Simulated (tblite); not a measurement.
# C2H7BO (BMe2(OH)): a chain of runs

Aim: a single-point energy (GFN2-xTB), then the energy (GFN2-xTB), then a single-point energy (GFN2-xTB), then a geometry optimisation (GFN2-xTB), then a structure relaxation, then a geometry optimisation of C2H7BO (BMe2(OH)). The setting varied is the electronic temperature, fmax. 

The results are computed with tblite 0.8.0.

8 further runs of the same task are left out: 1 that didn't finish, 7 set aside as unsound or not needed.

### Step 1. The structure to begin with

The species is C2H7BO (11 atoms), meant as a singlet with charge 0. SMILES: `CB(C)O`. The coordinates come from a GFN2-xTB relaxation.

Bond lengths: B1–C2 1.589 Å, B1–C6 1.596 Å, B1–O10 1.339 Å, C2–H3 1.087 Å, C2–H4 1.086 Å, C2–H5 1.088 Å, C6–H7 1.089 Å, C6–H8 1.088 Å, C6–H9 1.087 Å, O10–H11 0.958 Å. Some angles: C2–B1–C6 120.4°, C2–B1–O10 117.3°, C6–B1–O10 122.3°, B1–C2–H3 111.8°, B1–C2–H4 112.2°, B1–C2–H5 110.4°, B1–C6–H7 113.3°, B1–C6–H8 110.4°, B1–C6–H9 111.6°, B1–O10–H11 116.9°.

### Step 2. A single-point energy at GFN2-xTB (electronic temperature 50 K) (run 1)

The input, run.py:

```python
# GFN2-xTB single point
import json
import numpy as np
from tblite.interface import Calculator

symbols = ["B", "C", "H", "H", "H", "C", "H", "H", "H", "O", "H"]
numbers = np.array([5, 6, 1, 1, 1, 6, 1, 1, 1, 8, 1])
positions = np.array([  # bohr
    [-0.237047, -0.732193, 0.074890],
    [2.751970, -0.632548, -0.196815],
    [3.335386, 0.545847, -1.775681],
    [3.568219, -2.497670, -0.453345],
    [3.598492, 0.187234, 1.487933],
    [-1.861059, 1.808468, 0.024850],
    [-3.844119, 1.517998, 0.493181],
    [-1.794276, 2.667122, -1.842804],
    [-1.112312, 3.208812, 1.328062],
    [-1.301984, -3.012261, 0.340680],
    [-3.103289, -3.060827, 0.519051],
])

calculator = Calculator("GFN2-xTB", numbers, positions, charge=0, uhf=0)
calculator.set("temperature", 50 * 3.166811563e-6)  # kB T in hartree
res = calculator.singlepoint()

print(f"E(total): {res.get('energy'):.8f} Eh")
eps = np.atleast_2d(res.get("orbital-energies")) * 27.211386
occ = np.atleast_2d(res.get("orbital-occupations"))
filled = occ.sum(axis=0) if eps.shape[0] == 1 else occ[0]
homo = np.nonzero(filled > 0.5)[0].max()
print("  MO   occupation   energy/eV")
for i in range(max(0, homo - 4), min(eps.shape[1], homo + 5)):
    print(f"{i + 1:4d} {filled[i]:10.4f} {eps[0, i]:12.4f}")
mu = res.get("dipole") * 2.541746
print(f"dipole: {np.linalg.norm(mu):.4f} D, components " + " ".join(f"{c:.4f}" for c in mu))
q = res.get("charges")
print("Charges:", " ".join(f"{s}{i + 1}={c:+.4f}" for i, (s, c) in enumerate(zip(symbols, q))))
out = {k: np.asarray(res.get(k)).tolist() for k in ("energy", "gradient", "charges", "dipole", "orbital-energies", "orbital-occupations")}
out.update(symbols=symbols, positions=(positions * 0.529177210903).tolist())
json.dump(out, open("results.json", "w"))
```

On the command line:

```bash
$ python run.py
```

Output:

```text
------------------------------------------------------------
  cycle        total energy    energy error   density error
------------------------------------------------------------
      1     -13.02717122062  -1.3185285E+01   2.2111765E-01
      2     -13.15738998304  -1.3021876E-01   1.3558947E-01
      3     -13.16297312697  -5.5831439E-03   5.8974560E-02
      4     -13.17811796211  -1.5144835E-02   2.2998455E-02
      5     -13.18293896858  -4.8210065E-03   8.7274852E-03
      6     -13.18330832954  -3.6936097E-04   2.9436883E-03
      7     -13.18330247336   5.8561804E-06   1.0415904E-03
      8     -13.18330916891  -6.6955478E-06   4.1093776E-04
      9     -13.18331085373  -1.6848165E-06   4.6037847E-05
     10     -13.18331087669  -2.2958028E-08   1.7489667E-05
------------------------------------------------------------

 total:                                   0.006 sec
E(total): -13.18331088 Eh
  MO   occupation   energy/eV
   8     2.0000     -12.3349
   9     2.0000     -12.1539
  10     2.0000     -12.0975
  11     2.0000     -11.7244
  12     2.0000     -10.6905
  13     0.0000      -4.7957
  14     0.0000       2.5907
  15     0.0000       4.2272
  16     0.0000       5.2380
dipole: 1.5135 D, components -1.4502 0.4169 0.1164
Charges: B1=+0.3375 C2=-0.1971 H3=+0.0357 H4=+0.0383 H5=+0.0400 C6=-0.2050 H7=+0.0166 H8=+0.0369 H9=+0.0353 O10=-0.4333 H11=+0.2950
```

It took 0.36 s on 1 thread of Intel Xeon at 2.50GHz (Skylake/Cascade Lake), shared host.

### Step 3. A single-point energy at GFN2-xTB (run 2)

The input, run.py:

```python
import json
import numpy as np
from tblite.interface import Calculator

symbols = ["B", "C", "H", "H", "H", "C", "H", "H", "H", "O", "H"]
numbers = np.array([5, 6, 1, 1, 1, 6, 1, 1, 1, 8, 1])
positions = np.array([  # bohr
    [-0.237047, -0.732193, 0.074890],
    [2.751970, -0.632548, -0.196815],
    [3.335386, 0.545847, -1.775681],
    [3.568219, -2.497670, -0.453345],
    [3.598492, 0.187234, 1.487933],
    [-1.861059, 1.808468, 0.024850],
    [-3.844119, 1.517998, 0.493181],
    [-1.794276, 2.667122, -1.842804],
    [-1.112312, 3.208812, 1.328062],
    [-1.301984, -3.012261, 0.340680],
    [-3.103289, -3.060827, 0.519051],
])

xtb = Calculator("GFN2-xTB", numbers, positions, charge=0, uhf=0)
xtb.set("temperature", 300 * 3.166811563e-6)
sp = xtb.singlepoint()

print(f"total energy: {sp.get('energy'):.8f} Eh")
eps = np.atleast_2d(sp.get("orbital-energies")) * 27.211386
occ = np.atleast_2d(sp.get("orbital-occupations"))
filled = occ.sum(axis=0) if eps.shape[0] == 1 else occ[0]
homo = np.nonzero(filled > 0.5)[0].max()
print("  MO   occupation   energy/eV")
for i in range(max(0, homo - 4), min(eps.shape[1], homo + 5)):
    print(f"{i + 1:4d} {filled[i]:10.4f} {eps[0, i]:12.4f}")
mu = sp.get("dipole") * 2.541746
print(f"dipole: {np.linalg.norm(mu):.4f} D, components " + " ".join(f"{c:.4f}" for c in mu))
q = sp.get("charges")
print("Charges:", " ".join(f"{s}{i + 1}={c:+.4f}" for i, (s, c) in enumerate(zip(symbols, q))))
out = {k: np.asarray(sp.get(k)).tolist() for k in ("energy", "gradient", "charges", "dipole", "orbital-energies", "orbital-occupations")}
out.update(symbols=symbols, positions=(positions * 0.529177210903).tolist())
json.dump(out, open("results.json", "w"))
```

On the command line:

```bash
$ python run.py
```

Output:

```text
------------------------------------------------------------
  cycle        total energy    energy error   density error
------------------------------------------------------------
      1     -13.02717122062  -1.3185285E+01   2.2111765E-01
      2     -13.15738998304  -1.3021876E-01   1.3558947E-01
      3     -13.16297312697  -5.5831439E-03   5.8974560E-02
      4     -13.17811796211  -1.5144835E-02   2.2998455E-02
      5     -13.18293896858  -4.8210065E-03   8.7274852E-03
      6     -13.18330832954  -3.6936097E-04   2.9436883E-03
      7     -13.18330247336   5.8561804E-06   1.0415904E-03
      8     -13.18330916891  -6.6955478E-06   4.1093776E-04
      9     -13.18331085373  -1.6848165E-06   4.6037847E-05
     10     -13.18331087669  -2.2958028E-08   1.7489667E-05
------------------------------------------------------------

 total:                                   0.007 sec
total energy: -13.18331088 Eh
  MO   occupation   energy/eV
   8     2.0000     -12.3349
   9     2.0000     -12.1539
  10     2.0000     -12.0975
  11     2.0000     -11.7244
  12     2.0000     -10.6905
  13     0.0000      -4.7957
  14     0.0000       2.5907
  15     0.0000       4.2272
  16     0.0000       5.2380
dipole: 1.5135 D, components -1.4502 0.4169 0.1164
Charges: B1=+0.3375 C2=-0.1971 H3=+0.0357 H4=+0.0383 H5=+0.0400 C6=-0.2050 H7=+0.0166 H8=+0.0369 H9=+0.0353 O10=-0.4333 H11=+0.2950
```

Run time: 0.54 s. Hardware: 1 thread of Intel Xeon at 2.50GHz (Skylake/Cascade Lake), shared host.

Runs 3 to 5 aren't shown in full; the table further down has their settings and results.

### Step 4. A geometry optimisation at GFN2-xTB (run 6)

The input, job.py:

```python
import json
import numpy as np
from ase import Atoms
from ase.units import Bohr
from tblite.ase import TBLite
from ase.units import Hartree
from ase.units import Debye
from ase.optimize import BFGS

atoms = Atoms(["B", "C", "H", "H", "H", "C", "H", "H", "H", "O", "H"], positions=Bohr * np.array([
    [-0.237047, -0.732193, 0.074890],
    [2.751970, -0.632548, -0.196815],
    [3.335386, 0.545847, -1.775681],
    [3.568219, -2.497670, -0.453345],
    [3.598492, 0.187234, 1.487933],
    [-1.861059, 1.808468, 0.024850],
    [-3.844119, 1.517998, 0.493181],
    [-1.794276, 2.667122, -1.842804],
    [-1.112312, 3.208812, 1.328062],
    [-1.301984, -3.012261, 0.340680],
    [-3.103289, -3.060827, 0.519051],
]))
start = atoms.get_positions()

atoms.calc = TBLite(method="GFN2-xTB", charge=0, multiplicity=1, verbosity=0)
opt = BFGS(atoms, trajectory="opt.traj", logfile="-")
done = opt.run(fmax=0.005, steps=400)
print("converged:", done, "after", opt.nsteps, "steps")
print(f"E: {atoms.get_potential_energy() / Hartree:.6f} Eh")
print(f"Dipole: {np.linalg.norm(atoms.get_dipole_moment()) / Debye:.4f} D")
print("Charges:", np.round(atoms.get_charges(), 4))
print("Final positions (angstrom):")
for a in atoms:
    print(f"{a.symbol:<2} {a.x:12.6f} {a.y:12.6f} {a.z:12.6f}")
print(f"largest displacement {np.linalg.norm(atoms.positions - start, axis=1).max():.4f} angstrom")
json.dump(dict(energy=atoms.get_potential_energy(), forces=atoms.get_forces().tolist(), dipole=atoms.get_dipole_moment().tolist(), charges=atoms.get_charges().tolist(),
               symbols=atoms.get_chemical_symbols(), start=start.tolist(), final=atoms.positions.tolist(), success=bool(done)), open("results.json", "w"))
```

On the command line:

```bash
$ python job.py
```

Output:

```text
Step     Time          Energy          fmax
BFGS:    0 hh:mm:ss     -358.736161        0.019202
BFGS:    1 hh:mm:ss     -358.736172        0.009721
BFGS:    2 hh:mm:ss     -358.736177        0.008737
BFGS:    3 hh:mm:ss     -358.736182        0.007225
BFGS:    4 hh:mm:ss     -358.736185        0.005134
BFGS:    5 hh:mm:ss     -358.736187        0.003436
converged: True after 5 steps
E: -13.183312 Eh
Dipole: 1.5111 D
Charges: [ 0.3377 -0.1971  0.0357  0.0383  0.0399 -0.205   0.0166  0.0368  0.0352
 -0.4332  0.295 ]
Final positions (angstrom):
B     -0.125344    -0.387098     0.039313
C      1.456499    -0.334647    -0.104205
H      1.765051     0.288742    -0.939801
H      1.888142    -1.321894    -0.239653
H      1.904521     0.099095     0.787711
C     -0.984821     0.957395     0.013237
H     -2.034435     0.802992     0.261268
H     -0.949582     1.411212    -0.975588
H     -0.588198     1.698502     0.703022
O     -0.689382    -1.593056     0.179830
H     -1.642461    -1.621252     0.274867
largest displacement 0.0016 angstrom
```

Run time: 1.9 s. Hardware: 1 thread of Intel Xeon at 2.50GHz (Skylake/Cascade Lake), shared host; peak memory 0.11 GiB.

Step by step:

| step | energy from the first frame kept (eV) | largest force (eV/Å) |
| --- | --- | --- |
| 0 | 0.0000 | 0.0192 |
| 1 | 0.0000 | 0.0097 |
| 2 | 0.0000 | 0.0087 |
| 3 | 0.0000 | 0.0072 |
| 4 | 0.0000 | 0.0051 |
| 5 | 0.0000 | 0.0034 |

After the run. Bond lengths: B1–C2 1.589 Å, B1–C6 1.596 Å, B1–O10 1.339 Å, C2–H3 1.087 Å, C2–H4 1.086 Å, C2–H5 1.088 Å, C6–H7 1.090 Å, C6–H8 1.089 Å, C6–H9 1.087 Å, O10–H11 0.958 Å. Some angles: C2–B1–C6 120.4°, C2–B1–O10 117.3°, C6–B1–O10 122.3°, B1–C2–H3 111.8°, B1–C2–H4 112.1°, B1–C2–H5 110.4°, B1–C6–H7 113.3°, B1–C6–H8 110.4°, B1–C6–H9 111.6°, B1–O10–H11 117.1°.

### Step 5. The series

| run | level | electronic temperature | fmax | energy (Eh) | dipole moment (D) | wall time |
| --- | --- | --- | --- | --- | --- | --- |
| 1 | GFN2-xTB (electronic temperature 50 K) | 50 | – | -13.183311 | 1.51 | 0.36 s |
| 2 | GFN2-xTB | 300 | – | -13.183311 | 1.51 | 0.54 s |
| 3 | GFN2-xTB (electronic temperature 1000 K) | 1000 | – | -13.183311 | 1.51 | 0.46 s |
| 4 | GFN2-xTB | – | 0.05 | -13.183311 | 1.51 | 2.5 s |
| 5 | GFN2-xTB | – | 0.02 | -13.183311 | 1.51 | 2 s |
| 6 | GFN2-xTB | – | 0.005 | -13.183312 | 1.51 | 1.9 s |

### Step 6. Outcome

| quantity | value |
| --- | --- |
| run 6, GFN2-xTB: total energy at the end | -13.18331 Eh |
| run 6, GFN2-xTB: dipole moment | 1.51 D |

In words: The total energy agrees within 0.001 eV over the runs. All runs together took 7.8 s, the longest 2.5 s.
